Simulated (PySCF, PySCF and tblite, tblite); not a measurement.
# C6H5FN2OSi: telling isomers apart by computed NMR

Aim: see whether computed shieldings tell isomers of C6H5FN2OSi apart.

Computed with tblite 0.8.0 (tight binding) and PySCF 2.14.0 (DFT, with response routines of our own); each step states its level. Atoms count from 0 throughout.

### 1 The molecule as given

16 atoms, charge 0, multiplicity 1; geometry from: MMFF94s geometry. This is the first candidate.

Bonds of the start (Å): C1–C2 1.45, C2–C3 1.39, C2–C9 1.42, C3–C5 1.38, C3–F4 1.33, C5–C6 1.38, C5–H11 1.09, C6–H12 1.08, C6–N7 1.39, C9–Si10 1.85, N0–C1 1.15, N7–C9 1.40, N7–O8 1.28, Si10–H13 1.48, Si10–H14 1.48, Si10–H15 1.49.

### 2 GFN2-xTB relaxation, isomer A, conformer 1

The job: settings as JSON, then the geometry in Å.

```
{"job": {"xc": "GFN2-xTB", "basis": "xTB", "kind": "relax"}, "charge": 0, "multiplicity": 1}
N     -1.730500     2.990300     0.014300
C     -0.983700     2.121800    -0.000800
C     -0.042900     1.018400     0.004600
C      1.307900     1.340100    -0.013500
F      1.711700     2.608500     0.003900
C      2.265700     0.339800    -0.015100
C      1.853300    -0.978200    -0.017600
N      0.510300    -1.330200    -0.003600
O      0.219200    -2.573800    -0.008600
C     -0.473900    -0.332400     0.004200
Si    -2.233900    -0.902500     0.005600
H      3.321800     0.591700    -0.015500
H      2.509600    -1.834700    -0.009500
H     -3.136000     0.268900     0.012400
H     -2.559700    -1.652300    -1.223700
H     -2.546500    -1.666500     1.251700
```

Command:

```
$ OMP_NUM_THREADS=1 python ens_run.py task.json out
```

One launch serves the whole session.

Standard output:

```text
step      E/eV     max force
  0    -861.64962    2.405
  1    -861.79560    1.116
  2    -861.81139    3.059
  3    -861.85271    0.775
  4    -861.87403    0.662
  5    -861.89390    0.382
  6    -861.90738    0.357
  7    -861.91561    0.381
  8    -861.92830    0.443
  9    -861.93984    0.328
 10    -861.95014    0.329
 11    -861.95847    0.257
 12    -861.96743    0.302
 13    -861.97616    0.265
 14    -861.98288    0.177
 15    -861.98669    0.182
 16    -861.98965    0.178
 17    -861.99332    0.177
 18    -861.99719    0.174
 19    -862.00030    0.160
 20    -862.00270    0.178
 21    -862.00510    0.181
 22    -862.00798    0.166
 23    -862.01073    0.126
 24    -862.01235    0.074
 25    -862.01305    0.061
 26    -862.01347    0.056
 27    -862.01382    0.046
 28    -862.01416    0.038
 29    -862.01416    0.038
 30    -862.01432    0.043
 31    -862.01443    0.175
 32    -862.01450    0.121
 33    -862.01461    0.043
 34    -862.01467    0.035
 35    -862.01490    0.100
 36    -862.01505    0.097
 37    -862.01516    0.046
 38    -862.01523    0.038
 39    -862.01531    0.072
 40    -862.01543    0.082
 41    -862.01552    0.060
 42    -862.01558    0.019
 43    -862.01562    0.043
 44    -862.01566    0.050
 45    -862.01569    0.033
 46    -862.01571    0.011
 47    -862.01573    0.018
 48    -862.01574    0.027
 49    -862.01576    0.021
 50    -862.01577    0.009
 51    -862.01578    0.012
 52    -862.01578    0.019
 53    -862.01579    0.016
 54    -862.01580    0.007
 55    -862.01580    0.006
 56    -862.01580    0.011
 57    -862.01581    0.009
 58    -862.01581    0.003
```

The energy fell by 0.366 eV, and the atoms moved 0.16 Å (root mean square).

### 3 Shieldings, isomer A, conformer 1: PBE0/6-31G*

The job: settings as JSON, then the geometry in Å.

```
{"job": {"xc": "PBE0", "basis": "6-31G*", "kind": "nmr", "pop": true}, "charge": 0, "multiplicity": 1}
N     -1.701399     3.055208     0.012015
C     -0.971251     2.174042     0.007250
C     -0.039464     1.106930     0.001157
C      1.338041     1.360287    -0.005176
F      1.798776     2.616900    -0.005321
C      2.231794     0.302692    -0.011228
C      1.743749    -0.985229    -0.010999
N      0.417977    -1.213594    -0.004749
O     -0.069781    -2.381527    -0.004396
C     -0.477699    -0.206829     0.001172
Si    -2.197063    -1.025890     0.008735
H      3.292839     0.490593    -0.016030
H      2.379545    -1.856848    -0.015386
H     -3.127788     0.108744     0.015401
H     -2.319327    -1.766128    -1.236363
H     -2.306548    -1.770407     1.252508
```

Standard output:

```text
coarse grid: 15536 points
cycle   1  E = -804.7684440074  dE =  2.327e+00  |g| = 1.015e+00  |ddm| = 4.707e+00
cycle   2  E = -803.4138696147  dE =  1.355e+00  |g| = 2.597e+00  |ddm| = 3.837e+00
cycle   3  E = -804.9410581288  dE = -1.527e+00  |g| = 4.111e-01  |ddm| = 3.263e+00
cycle   4  E = -804.9760623490  dE = -3.500e-02  |g| = 1.786e-01  |ddm| = 6.549e-01
cycle   5  E = -804.9824434551  dE = -6.381e-03  |g| = 6.155e-02  |ddm| = 2.090e-01
cycle   6  E = -804.9832460169  dE = -8.026e-04  |g| = 2.148e-02  |ddm| = 7.453e-02
cycle   7  E = -804.9833482473  dE = -1.022e-04  |g| = 7.314e-03  |ddm| = 2.407e-02
cycle   8  E = -804.9833588826  dE = -1.064e-05  |g| = 2.685e-03  |ddm| = 7.764e-03
cycle   9  E = -804.9833604042  dE = -1.522e-06  |g| = 6.731e-04  |ddm| = 2.895e-03
final grid: 150832 points
cycle  10  E = -804.8943303685  dE = -2.060e-05  |g| = 1.111e-02  |ddm| = 3.599e-02
cycle  11  E = -804.8942403484  dE =  9.002e-05  |g| = 2.351e-02  |ddm| = 3.368e-02
cycle  12  E = -804.8943550747  dE = -1.147e-04  |g| = 2.945e-03  |ddm| = 2.537e-02
cycle  13  E = -804.8943569316  dE = -1.857e-06  |g| = 6.747e-04  |ddm| = 3.484e-03
cycle  14  E = -804.8943570182  dE = -8.661e-08  |g| = 2.933e-04  |ddm| = 8.106e-04
cycle  15  E = -804.8943570359  dE = -1.777e-08  |g| = 1.039e-04  |ddm| = 3.199e-04
cycle  16  E = -804.8943570380  dE = -2.049e-09  |g| = 2.951e-05  |ddm| = 1.264e-04
cycle  17  E = -804.8943570382  dE = -2.001e-10  |g| = 1.213e-05  |ddm| = 4.081e-05
converged SCF energy = -804.8943570382

GIAO shielding tensors (ppm)
atom      isotropic    diamagn.    paramagn.     s11        s22        s33       span
  0 N      -28.582     343.665    -372.246   -168.117   -148.574    230.945    399.062
  1 C       93.859     258.496    -164.637     -6.823     -2.475    290.874    297.697
  2 C       90.801     262.862    -172.061     13.507     91.441    167.454    153.947
  3 C       40.826     247.434    -206.607    -29.062     41.311    110.231    139.293
  4 F      297.422     467.864    -170.443    210.424    277.381    404.459    194.035
  5 C       83.328     261.769    -178.441      4.795     68.978    176.211    171.417
  6 C       64.446     254.758    -190.312     -0.250     51.539    142.048    142.299
  7 N      -25.508     319.112    -344.620   -146.723    -98.412    168.609    315.332
  8 O      -73.112     399.952    -473.064   -260.411    -88.486    129.560    389.971
  9 C       43.982     251.957    -207.975     -7.154      4.716    134.383    141.537
 10 Si     478.911     884.429    -405.518    464.198    476.710    495.826     31.628
 11 H       25.490      26.958      -1.468     22.645     25.417     28.407      5.762
 12 H       24.343      27.994      -3.651     20.697     25.319     27.012      6.316
 13 H       27.649      30.940      -3.291     23.232     27.767     31.949      8.717
 14 H       27.653      30.168      -2.516     24.093     26.120     32.744      8.651
 15 H       27.652      30.169      -2.517     24.092     26.121     32.744      8.652
```

It took 57 s on 1 thread of Intel Xeon at 2.70GHz, shared host.

Key values: HOMO -6.88 eV, LUMO -2.20 eV; dipole 4.09 D.

The fields below are evaluated on a grid from the run's orbitals.

Frontier orbitals at PBE0/6-31G*, with the share of their density that lies nearest to each atom:

| orbital | energy (eV) | lies on |
| --- | --- | --- |
| HOMO | -6.88 | O8 50 %; C3 14 %; C6, C9 about 9 % each |
| LUMO | -2.20 | C2, C6, C9 about 18 % each; N0 12 %; C5 10 % |

ELF in a plane through or near 14 of the atoms.

Ten even steps from '0' (0.00) to '9' (1.00):
```
0000000000000000000000000000
0000000000000000000000000000
0000000000000368863000000000
0000000000002589997100000000
0000000000003662587200000000
0000002576105767863000000000
0000026848304552740038610000
0000026878465585201999981000
0000000132584654114999982000
0000465479634873872279840000
0004999934510532874441100000
0002999858646475120013200000
0000242025618255531243100000
0000000189971264582000000000
0000000599970488751000000000
0000000047710154200000000000
0000000000000000000000000000
0000000000000000000000000000
0000000000000000000000000000
0000000000000000000000000000
```
The map spans 11.8 Å across and 12.0 Å up, centred on the molecule. Atoms in the plane (x, y in Å): N0 (0.8, 3.4), C1 (0.3, 2.4), C2 (-0.3, 1.1), C3 (-1.7, 0.9), F4 (-2.5, 2.0), C5 (-2.2, -0.3), C6 (-1.4, -1.4), N7 (-0.1, -1.3), O8 (0.7, -2.3), C9 (0.5, -0.1), Si10 (2.4, -0.4), H11 (-3.3, -0.5), H12 (-1.8, -2.5), H13 (3.0, 1.0).

log10 of the density (e/Å³) in the same plane.

Ten even steps from '0' (-4.0) to '9' (2.0):
```
0000000000000000000000000000
0000000000000122211000000000
0000000000012344443200000000
0000000000123466654310000000
0000002232234578764320000000
0000134565445677654321100000
0000246787545697654333321000
0000245777666766544555432100
0001234568977966555666542100
0012345667666677666666542100
0013467788655677667975432100
0012456667766776556665432100
0001334456977777655554431000
0000122456765679765433210000
0000012346654567654321100000
0000001233333344432100000000
0000000011111122210000000000
0000000000000000000000000000
0000000000000000000000000000
0000000000000000000000000000
```
The map spans 11.8 Å across and 12.0 Å up, centred on the molecule. Atoms in the plane (x, y in Å): N0 (0.8, 3.4), C1 (0.3, 2.4), C2 (-0.3, 1.1), C3 (-1.7, 0.9), F4 (-2.5, 2.0), C5 (-2.2, -0.3), C6 (-1.4, -1.4), N7 (-0.1, -1.3), O8 (0.7, -2.3), C9 (0.5, -0.1), Si10 (2.4, -0.4), H11 (-3.3, -0.5), H12 (-1.8, -2.5), H13 (3.0, 1.0).

On the surface of density 0.002 e/bohr³ the electrostatic potential runs from -1.51 V near N0 to 1.85 V near H11.

### 4 Averages, isomer A: properties at PBE0/6-31G*

The job: settings as JSON, then the geometry in Å.

```
{"job": {"study": "conf", "smiles": "N#Cc1c(F)cc[n+]([O-])c1[SiH3]", "search": {"seed": 3752, "n_embed": 45, "ff_keep": 10, "window": 2.5, "nmax": 5, "temps": [250, 298.15, 350], "t_ref": 298.15, "order": 0.0005}, "level": {"nmr": {"xc": "PBE0", "basis": "6-31G*"}}, "kind": "conf"}, "charge": 0, "multiplicity": 1}
N     -1.701399     3.055208     0.012015
C     -0.971251     2.174042     0.007250
C     -0.039464     1.106930     0.001157
C      1.338041     1.360287    -0.005176
F      1.798776     2.616900    -0.005321
C      2.231794     0.302692    -0.011228
C      1.743749    -0.985229    -0.010999
N      0.417977    -1.213594    -0.004749
O     -0.069781    -2.381527    -0.004396
C     -0.477699    -0.206829     0.001172
Si    -2.197063    -1.025890     0.008735
H      3.292839     0.490593    -0.016030
H      2.379545    -1.856848    -0.015386
H     -3.127788     0.108744     0.015401
H     -2.319327    -1.766128    -1.236363
H     -2.306548    -1.770407     1.252508
```

Standard output:

```text
conformer  sym    E(xTB)   E(DFT)   G(298.15 K)  weight  dipole/D
    1     Cs      0.000    0.000    0.000   1.0000    4.091

mean shielding (ppm) by class
class atoms           250 K   298.15 K      350 K
  0 N  0            -28.582    -28.582    -28.582
  1 C  1             93.859     93.859     93.859
  2 C  2             90.801     90.801     90.801
  3 C  3             40.826     40.826     40.826
  4 F  4            297.422    297.422    297.422
  5 C  5             83.328     83.328     83.328
  6 C  6             64.446     64.446     64.446
  7 N  7            -25.509    -25.509    -25.509
  8 O  8            -73.112    -73.112    -73.112
  9 C  9             43.982     43.982     43.982
 10 Si 10           478.911    478.911    478.911
 11 H  11             25.49      25.49      25.49
 12 H  12            24.343     24.343     24.343
 13 H  13,14,15      27.651     27.651     27.651
```

The search (ETKDG, MMFF94s, GFN2-xTB) embedded 45 structures, kept 1 distinct ones after the force field and 1 after xTB; 1 was carried on (window 2.5 kcal/mol at the search's own energies). Energies: PBE0/6-31G* with D3(BJ).

The conformers at 298 K:

| no. | group | mirror pair | ΔE xTB | ΔE DFT | ΔG | weight (%) | μ (D) | A, B, C (GHz) |
| --- | --- | --- | --- | --- | --- | --- | --- | --- |
| 1 | Cs | no | 0.00 | 0.00 | 0.00 | 100.0 | 4.09 | 1.34, 0.93, 0.55 |

Energies in kcal/mol. ΔG holds xTB vibrations and rotation, symmetry numbers and mirror pairs.

Shifts against references run at the same level ($^{15}$N NH3 261.4, $^{17}$O H2O 326.0, $^{13}$C TMS 196.4, $^{1}$H TMS 32.41, $^{29}$Si TMS 415.5, $^{19}$F CFCl3 192.5 ppm of shielding), by class of atoms, at 298 K:

| atoms | environment | average |
| --- | --- | --- |
| C3 | aromatic carbon bearing fluorine | 155.6 |
| C9 | substituted aromatic carbon next to a ring nitrogen | 152.4 |
| C6 | aromatic CH next to a ring nitrogen | 131.9 |
| C5 | aromatic CH | 113.1 |
| C2 | substituted aromatic carbon | 105.6 |
| C1 | nitrile carbon | 102.5 |
| H12 | hydrogen on an aromatic CH next to a ring nitrogen | 8.07 |
| H11 | hydrogen on an aromatic CH | 6.92 |
| H13, H14, H15 | hydrogen on a silicon bonded to C | 4.76 |
| N0 | nitrile nitrogen | 290.0 |
| N7 | cationic ring nitrogen | 286.9 |
| F4 | aryl fluorine | -104.9 |
| O8 | oxygen bonded to N | 399.1 |
| Si10 | silicon bonded to C, 3 H | -63.4 |

Effective distances for nuclear Overhauser effects, ⟨r⁻⁶⟩^(−1/6) over all pairs of two classes (Å): H11···H12 2.52.

### 5 GFN2-xTB relaxation, isomer B, conformer 1

The job: settings as JSON, then the geometry in Å.

```
{"job": {"xc": "GFN2-xTB", "basis": "xTB", "kind": "relax"}, "charge": 0, "multiplicity": 1}
N      1.449200     3.172000     0.240200
C      0.788300     2.224500     0.115500
C     -0.000900     1.030000    -0.015100
C     -1.373200     1.206500    -0.301900
C     -2.209000     0.087900    -0.437200
F     -3.511600     0.308100    -0.710200
N     -1.705400    -1.197400    -0.329500
O     -2.433600    -2.222300    -0.453600
C     -0.346400    -1.359400    -0.051400
C      0.519700    -0.264100     0.111300
Si     2.331000    -0.622200     0.472400
H     -1.813300     2.187600    -0.393300
H     -0.076100    -2.399000     0.028600
H      2.687000    -0.015200     1.777500
H      3.158400    -0.040000    -0.611500
H      2.528300    -2.088200     0.546800
```

Standard output:

```text
step      E/eV     max force
  0    -861.41460    2.038
  1    -861.47667    4.774
  2    -861.53298    2.240
  3    -861.59903    0.990
  4    -861.61938    0.392
  5    -861.63527    0.530
  6    -861.63977    0.175
  7    -861.64229    0.155
  8    -861.64491    0.256
  9    -861.64744    0.218
 10    -861.64866    0.093
 11    -861.64925    0.072
 12    -861.64981    0.111
 13    -861.65047    0.117
 14    -861.65102    0.075
 15    -861.65147    0.059
 16    -861.65196    0.100
 17    -861.65258    0.129
 18    -861.65317    0.099
 19    -861.65357    0.049
 20    -861.65384    0.055
 21    -861.65410    0.071
 22    -861.65439    0.074
 23    -861.65465    0.042
 24    -861.65488    0.043
 25    -861.65511    0.054
 26    -861.65536    0.069
 27    -861.65557    0.048
 28    -861.65571    0.024
 29    -861.65571    0.024
 30    -861.65576    0.022
 31    -861.65577    0.134
 32    -861.65588    0.025
 33    -861.65590    0.017
 34    -861.65596    0.012
 35    -861.65598    0.011
 36    -861.65600    0.008
 37    -861.65601    0.010
 38    -861.65603    0.013
 39    -861.65606    0.012
 40    -861.65608    0.016
 41    -861.65609    0.017
 42    -861.65610    0.014
 43    -861.65612    0.011
 44    -861.65614    0.009
 45    -861.65615    0.005
 46    -861.65615    0.005
 47    -861.65615    0.005
 48    -861.65616    0.005
 49    -861.65616    0.004
 50    -861.65617    0.004
```

Relaxing gained 0.242 eV and moved the atoms by 0.07 Å on average (rms).

(Continued in part 2 of 4.)
